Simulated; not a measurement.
# CsRb2GaBr6: the cost of one run

Program: an electronic-structure code. Level of theory: DFT PBE, scalar-relativistic, plane waves, PAW. These are calculated values, not measurements.

## Step 1: The structure to begin with

Symmetry: Fm-3m, No. 225, cubic system. The conventional cell has a = 11.882 Å, b = 11.882 Å, c = 11.882 Å, α = 90.00°, β = 90.00°, γ = 90.00°. Around Cs (site symmetry m-3m) lie 6 Br at 3.37 Å. Rb (site symmetry -43m) has 12 Br at 4.22 Å as nearest neighbours. Ga (site symmetry m-3m) is surrounded by 6 Br at 2.57 Å. Around Br (site symmetry 4mm) lie 1 Ga at 2.57 Å and 1 Cs at 3.37 Å.

Structure file:

```
Cs Rb Ga Br
1.0
     0.00000    5.94124    5.94124
     5.94124    0.00000    5.94124
     5.94124    5.94124    0.00000
Cs Rb Ga Br
1 2 1 6
Cartesian
  5.9412 5.9412 5.9412
  8.9119 8.9119 8.9119
  2.9706 2.9706 2.9706
  0.0000 0.0000 0.0000
  2.5684 5.9412 5.9412
  5.9412 5.9412 2.5684
  9.3141 5.9412 5.9412
  5.9412 2.5684 5.9412
  5.9412 9.3141 5.9412
  5.9412 5.9412 9.3141
```

Source of the structure: the Materials Project (structure only).

(A quick probe on a coarse mesh, which set the mesh and smearing, is not shown.)

## Step 3: The relaxation

File input.yaml:

```yaml
crystal:
  lattice:
    - [0.0, 5.941237, 5.941237]
    - [5.941237, 0.0, 5.941237]
    - [5.941237, 5.941237, 0.0]
  atoms:
    - { symbol: Cs, position: [0.5, 0.5, 0.5] }
    - { symbol: Rb, position: [0.75, 0.75, 0.75] }
    - { symbol: Rb, position: [0.25, 0.25, 0.25] }
    - { symbol: Ga, position: [0.0, 0.0, 0.0] }
    - { symbol: Br, position: [0.783853, 0.216147, 0.216147] }
    - { symbol: Br, position: [0.216147, 0.216147, 0.783853] }
    - { symbol: Br, position: [0.216147, 0.783853, 0.783853] }
    - { symbol: Br, position: [0.216147, 0.783853, 0.216147] }
    - { symbol: Br, position: [0.783853, 0.216147, 0.783853] }
    - { symbol: Br, position: [0.783853, 0.783853, 0.216147] }
basis:
  ecutwfc: 420
kpoints:
  mp_grid: { grid: [4, 4, 4] }
hamiltonian:
  xc: pbe
scf:
  occupations: { method: gaussian, width: 0.02 }
output:
  forces: true
  stress: true
  eigenvalues: true
relax:
  adjacent_minimum: "off"
  f_tol: 0.005
  max_steps: 80
  cell: { stress_tol: 0.05 }
```

Launch:

```
$ dft run input.yaml --threads 2 --pin off --max-ram 5120MiB --backend cpu --events-out ev --progress --plain --runs-dir out
```

What time and memory should one allow on 2 threads of Arm Neoverse V1, shared host?

About 15 s, with a peak of 0.78 GiB.
